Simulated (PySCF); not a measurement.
# BClH₅PSi: core binding energies at several levels of theory, part 3 of 4

PySCF 2.14.0. Atoms count from 0. The steps go on from the part before.

### Step 7. Core-electron binding energies: HF, X2C

What the job is given:

```
{"job": {"kind": "xps", "xc": "HF"}, "charge": 0, "multiplicity": 1}
Si    -1.037118     0.112060    -0.268869
P      0.834202     1.345935    -0.030802
B      2.017828    -0.014493     0.509714
Cl     3.586135    -0.244706    -0.230690
H     -2.080380     0.977895    -0.892347
H     -0.854681    -1.111201    -1.106164
H     -1.456452    -0.285094     1.106327
H      1.213672     1.534667    -1.389607
H      1.739137    -0.703141     1.459941
```

With the program's defaults for keys left out, this is: delta-SCF UKS HF, pcX-2 on the ionised atom, pcseg-1 elsewhere, spin-free X2C.

Standard output:

```text
ground state, core basis on atom 0 (Si), 135 functions
  cycle   1  E = -1119.29108963  |g| = 3.74e-01
  cycle   2  E = -1119.34777141  |g| = 1.55e-01
  cycle   3  E = -1119.35636198  |g| = 4.55e-02
  cycle   4  E = -1119.35763347  |g| = 8.42e-03
  cycle   5  E = -1119.35768770  |g| = 3.11e-03
  cycle   6  E = -1119.35769614  |g| = 1.01e-03
  cycle   7  E = -1119.35769753  |g| = 2.76e-04
  E(ground) = -1119.35769753 Eh
hole in Si 1s of atom 0
  cycle   1  E = -1050.39192037  |g| = 4.32e+00
  cycle   2  E = -1051.33718669  |g| = 1.02e+00
  cycle   3  E = -1051.45000407  |g| = 9.32e-02
  cycle   4  E = -1051.45322625  |g| = 2.00e-02
  cycle   5  E = -1051.45350800  |g| = 5.63e-03
  cycle   6  E = -1051.45357121  |g| = 2.72e-03
  cycle   7  E = -1051.45359000  |g| = 1.52e-03
  cycle   8  E = -1051.45359684  |g| = 7.96e-04
  cycle   9  E = -1051.45359925  |g| = 3.28e-04
  E(ion) = -1051.45359925 Eh   <S^2> = 0.7556   hole on atom = 1.000   binding energy = 1847.765 eV
hole in Si 2p of atom 0
  cycle   1  E = -1115.10395783  |g| = 1.20e+00
  cycle   2  E = -1115.39461698  |g| = 4.14e-01
  cycle   3  E = -1115.43210250  |g| = 3.25e-02
  cycle   4  E = -1115.43298762  |g| = 1.33e-02
  cycle   5  E = -1115.43321897  |g| = 6.58e-03
  cycle   6  E = -1115.43334246  |g| = 3.30e-03
  cycle   7  E = -1115.43337928  |g| = 1.76e-03
  cycle   8  E = -1115.43339097  |g| = 8.47e-04
  cycle   9  E = -1115.43339409  |g| = 3.62e-04
  E(ion) = -1115.43339409 Eh   <S^2> = 0.7670   hole on atom = 1.002   binding energy = 106.786 eV
  2p3/2 = 106.579 eV   2p1/2 = 107.173 eV
ground state, core basis on atom 1 (P), 135 functions
  cycle   1  E = -1119.38718520  |g| = 8.35e-02
  cycle   2  E = -1119.38735603  |g| = 6.50e-03
  cycle   3  E = -1119.38736547  |g| = 1.66e-03
  cycle   4  E = -1119.38736683  |g| = 6.60e-04
  cycle   5  E = -1119.38736717  |g| = 2.12e-04
  E(ground) = -1119.38736717 Eh
hole in P 1s of atom 1
  cycle   1  E = -1039.22997576  |g| = 4.68e+00
  cycle   2  E = -1040.22139452  |g| = 1.09e+00
  cycle   3  E = -1040.35403930  |g| = 1.12e-01
  cycle   4  E = -1040.35790262  |g| = 1.98e-02
  cycle   5  E = -1040.35810323  |g| = 4.49e-03
  cycle   6  E = -1040.35813023  |g| = 2.24e-03
  cycle   7  E = -1040.35813958  |g| = 1.33e-03
  cycle   8  E = -1040.35814476  |g| = 5.63e-04
  cycle   9  E = -1040.35814571  |g| = 2.14e-04
  E(ion) = -1040.35814571 Eh   <S^2> = 0.7546   hole on atom = 1.000   binding energy = 2150.495 eV
hole in P 2p of atom 1
  cycle   1  E = -1114.01069465  |g| = 1.35e+00
  cycle   2  E = -1114.34225556  |g| = 4.83e-01
  cycle   3  E = -1114.39308271  |g| = 2.93e-02
  cycle   4  E = -1114.39371727  |g| = 1.18e-02
  cycle   5  E = -1114.39387115  |g| = 6.28e-03
  cycle   6  E = -1114.39396078  |g| = 4.08e-03
  cycle   7  E = -1114.39399412  |g| = 3.37e-03
  cycle   8  E = -1114.39398675  |g| = 1.24e-03
  cycle   9  E = -1114.39398913  |g| = 3.78e-04
  E(ion) = -1114.39398913 Eh   <S^2> = 0.7635   hole on atom = 1.002   binding energy = 135.877 eV
  2p3/2 = 135.586 eV   2p1/2 = 136.437 eV
ground state, core basis on atom 2 (B), 124 functions
  cycle   1  E = -1119.28736245  |g| = 2.64e-02
  cycle   2  E = -1119.28748399  |g| = 5.30e-03
  cycle   3  E = -1119.28749374  |g| = 2.29e-03
  cycle   4  E = -1119.28749577  |g| = 5.06e-04
  cycle   5  E = -1119.28749604  |g| = 1.28e-04
  E(ground) = -1119.28749604 Eh
hole in B 1s of atom 2
  cycle   1  E = -1111.60618332  |g| = 1.15e+00
  cycle   2  E = -1111.71685009  |g| = 7.98e-01
  cycle   3  E = -1112.01178470  |g| = 1.87e-01
  cycle   4  E = -1112.03195432  |g| = 2.65e-02
  cycle   5  E = -1112.03331992  |g| = 1.71e-02
  cycle   6  E = -1112.03440822  |g| = 1.33e-02
  cycle   7  E = -1112.03536465  |g| = 1.24e-02
  cycle   8  E = -1112.03619516  |g| = 1.29e-02
  cycle   9  E = -1112.03488385  |g| = 1.22e-02
  cycle  10  E = -1112.02991149  |g| = 3.08e-02
[... 30 cycles left out ...]
  cycle  41  E = -1112.02922607  |g| = 2.30e-02
  cycle  42  E = -1112.02895668  |g| = 2.40e-02
  cycle  43  E = -1112.02916124  |g| = 2.37e-02
  cycle  44  E = -1112.02843408  |g| = 2.59e-02
  cycle  45  E = -1112.02847426  |g| = 2.49e-02
  cycle  46  E = -1112.02943134  |g| = 1.88e-02
  cycle  47  E = -1112.03089546  |g| = 1.72e-02
  cycle  48  E = -1112.02943898  |g| = 1.64e-02
  cycle  49  E = -1112.03005116  |g| = 1.62e-02
  cycle  50  E = -1112.02967555  |g| = 1.23e-02
hole again with damping 0.5
  cycle   1  E = -1111.60618332  |g| = 1.15e+00
  cycle   2  E = -1111.71685009  |g| = 7.98e-01
  cycle   3  E = -1112.02831645  |g| = 7.58e-02
  cycle   4  E = -1112.03091672  |g| = 4.20e-02
  cycle   5  E = -1112.03196120  |g| = 2.94e-02
  cycle   6  E = -1112.03322596  |g| = 1.82e-02
  cycle   7  E = -1112.03414872  |g| = 1.44e-02
  cycle   8  E = -1112.03514412  |g| = 1.24e-02
  cycle   9  E = -1112.03600099  |g| = 1.27e-02
  cycle  10  E = -1112.03553750  |g| = 1.24e-02
[... 60 cycles left out ...]
  cycle  71  E = -1112.02612323  |g| = 2.70e-02
  cycle  72  E = -1112.02622827  |g| = 2.60e-02
  cycle  73  E = -1112.02866253  |g| = 1.08e-02
  cycle  74  E = -1112.02834956  |g| = 1.34e-02
  cycle  75  E = -1112.02955786  |g| = 6.53e-03
  cycle  76  E = -1112.02926220  |g| = 6.33e-03
  cycle  77  E = -1112.02724993  |g| = 1.33e-02
  cycle  78  E = -1112.02873024  |g| = 1.13e-02
  cycle  79  E = -1112.02874916  |g| = 1.35e-02
  cycle  80  E = -1112.02941715  |g| = 1.87e-02
hole again, all orbitals by overlap
  cycle   1  E = -1111.60618332  |g| = 1.15e+00
  cycle   2  E = -1111.71685009  |g| = 7.98e-01
  cycle   3  E = -1112.02831645  |g| = 7.58e-02
  cycle   4  E = -1112.03091672  |g| = 4.20e-02
  cycle   5  E = -1112.03196120  |g| = 2.94e-02
  cycle   6  E = -1112.03322596  |g| = 1.82e-02
  cycle   7  E = -1112.03414872  |g| = 1.44e-02
  cycle   8  E = -1112.03514412  |g| = 1.24e-02
  cycle   9  E = -1112.03600099  |g| = 1.27e-02
  cycle  10  E = -1112.03553750  |g| = 1.24e-02
[... 60 cycles left out ...]
  cycle  71  E = -1112.02612323  |g| = 2.70e-02
  cycle  72  E = -1112.02622827  |g| = 2.60e-02
  cycle  73  E = -1112.02866253  |g| = 1.08e-02
  cycle  74  E = -1112.02834956  |g| = 1.34e-02
  cycle  75  E = -1112.02955786  |g| = 6.53e-03
  cycle  76  E = -1112.02926220  |g| = 6.33e-03
  cycle  77  E = -1112.02724993  |g| = 1.33e-02
  cycle  78  E = -1112.02873024  |g| = 1.13e-02
  cycle  79  E = -1112.02874916  |g| = 1.35e-02
  cycle  80  E = -1112.02941715  |g| = 1.87e-02
  E(ion) = -1112.02941715 Eh   <S^2> = 0.8532   hole on atom = 1.000   binding energy = 197.502 eV
ground state, core basis on atom 3 (Cl), 135 functions
  cycle   1  E = -1119.47606034  |g| = 1.15e-01
  cycle   2  E = -1119.47624584  |g| = 9.75e-03
  cycle   3  E = -1119.47625438  |g| = 2.46e-03
  cycle   4  E = -1119.47625554  |g| = 6.52e-04
  cycle   5  E = -1119.47625580  |g| = 2.33e-04
  E(ground) = -1119.47625580 Eh
hole in Cl 1s of atom 3
  cycle   1  E = -1014.26082413  |g| = 5.42e+00
  cycle   2  E = -1015.36288346  |g| = 1.14e+00
  cycle   3  E = -1015.47776133  |g| = 1.04e-01
  cycle   4  E = -1015.47996836  |g| = 1.39e-02
  cycle   5  E = -1015.48006870  |g| = 3.48e-03
  cycle   6  E = -1015.48008471  |g| = 1.29e-03
  cycle   7  E = -1015.48008804  |g| = 4.92e-04
  E(ion) = -1015.48008804 Eh   <S^2> = 0.7526   hole on atom = 1.000   binding energy = 2829.880 eV
hole in Cl 2p of atom 3
  cycle   1  E = -1111.44136876  |g| = 1.63e+00
  cycle   2  E = -1111.84567831  |g| = 5.53e-01
  cycle   3  E = -1111.89264856  |g| = 2.89e-02
  cycle   4  E = -1111.89324316  |g| = 9.82e-03
  cycle   5  E = -1111.89335302  |g| = 4.40e-03
  cycle   6  E = -1111.89338562  |g| = 1.69e-03
  cycle   7  E = -1111.89339080  |g| = 5.75e-04
  cycle   8  E = -1111.89339140  |g| = 2.40e-04
  E(ion) = -1111.89339140 Eh   <S^2> = 0.7578   hole on atom = 1.001   binding energy = 206.340 eV
  2p3/2 = 205.786 eV   2p1/2 = 207.392 eV
```

Wall time 55 s (1 thread of Arm Neoverse V2, shared host); peak memory 0.49 GiB.

Why it failed: The run did not converge. Numbers from the part that failed are no properties of the molecule.

### Step 8. X-ray photoelectron lines: SCAN, X2C

Settings changed since step 7:

```diff
@@ -1,2 +1,2 @@
-{"job": {"kind": "xps", "xc": "HF"}, "charge": 0, "multiplicity": 1}
+{"job": {"kind": "xps", "basis": "pcX-1"}, "charge": 0, "multiplicity": 1}
 Si    -1.037118     0.112060    -0.268869
```

Method: delta-SCF UKS SCAN, pcX-1 on the ionised atom, pcseg-1 elsewhere, spin-free X2C.

Standard output:

```text
ground state, core basis on atom 0 (Si), 115 functions
  cycle   1  E = -1121.56399635  |g| = 2.10e-01
  cycle   2  E = -1121.56356350  |g| = 2.17e-01
  cycle   3  E = -1121.57885556  |g| = 4.02e-02
  cycle   4  E = -1121.57932156  |g| = 2.13e-02
  cycle   5  E = -1121.57949344  |g| = 5.00e-03
  cycle   6  E = -1121.57949946  |g| = 1.39e-03
  cycle   7  E = -1121.57950199  |g| = 2.62e-04
  E(ground) = -1121.59457981 Eh
hole in Si 1s of atom 0
  cycle   1  E = -1052.62971413  |g| = 4.35e+00
  cycle   2  E = -1052.47374681  |g| = 2.19e+00
  cycle   3  E = -1053.07957143  |g| = 8.75e-01
  cycle   4  E = -1053.61937204  |g| = 3.10e-01
  cycle   5  E = -1053.69466231  |g| = 5.84e-02
  cycle   6  E = -1053.69668692  |g| = 1.98e-02
  cycle   7  E = -1053.69695570  |g| = 6.36e-03
  cycle   8  E = -1053.69697613  |g| = 3.27e-03
  cycle   9  E = -1053.69698340  |g| = 7.51e-04
  cycle  10  E = -1053.69698426  |g| = 3.11e-04
  E(ion) = -1053.72074198 Eh   <S^2> = 0.7525   hole on atom = 1.000   binding energy = 1846.941 eV
hole in Si 2p of atom 0
  cycle   1  E = -1117.28530291  |g| = 1.22e+00
  cycle   2  E = -1117.00299673  |g| = 1.16e+00
  cycle   3  E = -1117.53618566  |g| = 3.08e-01
  cycle   4  E = -1117.61007562  |g| = 9.53e-02
  cycle   5  E = -1117.61658472  |g| = 2.68e-02
  cycle   6  E = -1117.61699031  |g| = 1.23e-02
  cycle   7  E = -1117.61709058  |g| = 3.21e-03
  cycle   8  E = -1117.61709606  |g| = 1.15e-03
  cycle   9  E = -1117.61709800  |g| = 3.85e-04
  E(ion) = -1117.64419606 Eh   <S^2> = 0.7530   hole on atom = 1.002   binding energy = 107.495 eV
  2p3/2 = 107.267 eV   2p1/2 = 107.887 eV
ground state, core basis on atom 1 (P), 115 functions
  cycle   1  E = -1121.59748697  |g| = 2.15e-01
  cycle   2  E = -1121.59701202  |g| = 6.15e-02
  cycle   3  E = -1121.59654937  |g| = 7.45e-02
  cycle   4  E = -1121.59840824  |g| = 7.68e-03
  cycle   5  E = -1121.59842535  |g| = 3.47e-03
  cycle   6  E = -1121.59843173  |g| = 5.88e-04
  cycle   7  E = -1121.59843261  |g| = 1.73e-04
  E(ground) = -1121.62495862 Eh
hole in P 1s of atom 1
  cycle   1  E = -1041.43549355  |g| = 4.72e+00
  cycle   2  E = -1041.56153036  |g| = 2.16e+00
  cycle   3  E = -1041.94672352  |g| = 9.73e-01
  cycle   4  E = -1042.52259957  |g| = 3.24e-01
  cycle   5  E = -1042.59189102  |g| = 7.83e-02
  cycle   6  E = -1042.59458516  |g| = 4.64e-02
  cycle   7  E = -1042.59580877  |g| = 1.61e-02
  cycle   8  E = -1042.59597145  |g| = 3.34e-03
  cycle   9  E = -1042.59597816  |g| = 7.51e-04
  cycle  10  E = -1042.59597962  |g| = 1.98e-04
  E(ion) = -1042.62316360 Eh   <S^2> = 0.7518   hole on atom = 1.000   binding energy = 2149.748 eV
hole in P 2p of atom 1
  cycle   1  E = -1116.16848701  |g| = 1.38e+00
  cycle   2  E = -1115.96513584  |g| = 1.24e+00
  cycle   3  E = -1116.49079213  |g| = 3.23e-01
  cycle   4  E = -1116.55331235  |g| = 1.44e-01
  cycle   5  E = -1116.56468644  |g| = 6.43e-02
  cycle   6  E = -1116.56736417  |g| = 1.23e-02
  cycle   7  E = -1116.56745058  |g| = 4.86e-03
  cycle   8  E = -1116.56746889  |g| = 9.01e-04
  cycle   9  E = -1116.56747109  |g| = 5.73e-04
  cycle  10  E = -1116.56747044  |g| = 1.72e-04
  E(ion) = -1116.60481880 Eh   <S^2> = 0.7536   hole on atom = 1.002   binding energy = 136.605 eV
  2p3/2 = 136.366 eV   2p1/2 = 137.252 eV
ground state, core basis on atom 2 (B), 103 functions
  cycle   1  E = -1121.47961176  |g| = 5.34e-02
  cycle   2  E = -1121.47866230  |g| = 6.84e-02
  cycle   3  E = -1121.48043739  |g| = 9.49e-03
  cycle   4  E = -1121.48047244  |g| = 3.54e-03
  cycle   5  E = -1121.48047844  |g| = 1.25e-03
  cycle   6  E = -1121.48048031  |g| = 2.30e-04
  E(ground) = -1121.53968052 Eh
hole in B 1s of atom 2
  cycle   1  E = -1113.81099256  |g| = 1.17e+00
  cycle   2  E = -1111.98384912  |g| = 2.00e+00
  cycle   3  E = -1114.10658408  |g| = 4.18e-01
  cycle   4  E = -1114.02609506  |g| = 5.05e-01
  cycle   5  E = -1114.22856795  |g| = 1.53e-01
  cycle   6  E = -1114.24615818  |g| = 5.34e-02
  cycle   7  E = -1114.24868780  |g| = 2.07e-02
  cycle   8  E = -1114.24916450  |g| = 1.31e-02
  cycle   9  E = -1114.24944339  |g| = 9.78e-03
  cycle  10  E = -1114.24957854  |g| = 5.70e-03
  cycle  11  E = -1114.24962650  |g| = 1.65e-03
  cycle  12  E = -1114.24962848  |g| = 3.81e-04
  E(ion) = -1114.30755771 Eh   <S^2> = 0.9445   hole on atom = 1.000   binding energy = 196.796 eV
ground state, core basis on atom 3 (Cl), 115 functions
  cycle   1  E = -1121.66434923  |g| = 3.13e-01
  cycle   2  E = -1121.66450478  |g| = 2.70e-02
  cycle   3  E = -1121.66449160  |g| = 1.15e-02
  cycle   4  E = -1121.66450126  |g| = 9.17e-03
  cycle   5  E = -1121.66453661  |g| = 7.80e-04
  cycle   6  E = -1121.66453681  |g| = 3.33e-04
  E(ground) = -1121.70563795 Eh
hole in Cl 1s of atom 3
  cycle   1  E = -1016.45155680  |g| = 5.47e+00
  cycle   2  E = -1016.78998767  |g| = 2.16e+00
  cycle   3  E = -1017.21517093  |g| = 8.59e-01
  cycle   4  E = -1017.46288752  |g| = 5.31e-01
  cycle   5  E = -1017.66873905  |g| = 1.94e-01
  cycle   6  E = -1017.69573716  |g| = 4.81e-02
  cycle   7  E = -1017.69703852  |g| = 1.78e-02
  cycle   8  E = -1017.69727025  |g| = 2.90e-03
  cycle   9  E = -1017.69727565  |g| = 1.22e-03
  cycle  10  E = -1017.69727758  |g| = 2.58e-04
  E(ion) = -1017.74772045 Eh   <S^2> = 0.7521   hole on atom = 1.000   binding energy = 2828.839 eV
hole in Cl 2p of atom 3
  cycle   1  E = -1113.58712800  |g| = 1.70e+00
  cycle   2  E = -1113.45204996  |g| = 1.29e+00
  cycle   3  E = -1113.87015718  |g| = 4.61e-01
  cycle   4  E = -1114.01568444  |g| = 2.14e-01
  cycle   5  E = -1114.04922492  |g| = 5.34e-02
  cycle   6  E = -1114.05092577  |g| = 1.63e-02
  cycle   7  E = -1114.05112409  |g| = 3.02e-03
  cycle   8  E = -1114.05112941  |g| = 8.68e-04
  cycle   9  E = -1114.05113026  |g| = 3.95e-04
  E(ion) = -1114.10173675 Eh   <S^2> = 0.7513   hole on atom = 1.001   binding energy = 206.913 eV
  2p3/2 = 206.318 eV   2p1/2 = 207.961 eV
```

Run time: 21 s. Hardware: 1 thread of Arm Neoverse V2, shared host; peak memory 0.49 GiB.

The holes in one table. −ε is the ground-state orbital energy:

```tsv
hole	stands for	environment	ΔSCF (eV; 2p as the shell's mean)	−ε (eV)	⟨S²⟩
Si1s on Si0	Si0	silicon bonded to P, 3 H	1846.94	1794.0	0.753
Si2p on Si0	Si0	silicon bonded to P, 3 H	107.47	96.9	0.753
P1s on P1	P1	phosphorus bonded to B, Si, H	2149.75	2092.8	0.752
P2p on P1	P1	phosphorus bonded to B, Si, H	136.66	125.9	0.754
B1s on B2	B2	boron bonded to Cl, P, H	196.80 (doubtful)	181.7	0.945
Cl1s on Cl3	Cl3	chlorine bonded to B	2828.84	2764.0	0.752
Cl2p on Cl3	Cl3	chlorine bonded to B	206.87	193.8	0.751
```

Doubtful: the ion did not converge, its hole moved, or its ⟨S²⟩ is well above 0.75.

With the spin-orbit splitting: Si0 2p3/2 107.27, 2p1/2 107.89 eV; P1 2p3/2 136.37, 2p1/2 137.25 eV; Cl3 2p3/2 206.32, 2p1/2 207.96 eV. The table gives each 2p level as the mean over the whole 2p shell (two parts 2p3/2, one part 2p1/2), which differs a little from the single hole in the log.

(Continued in part 4 of 4.)
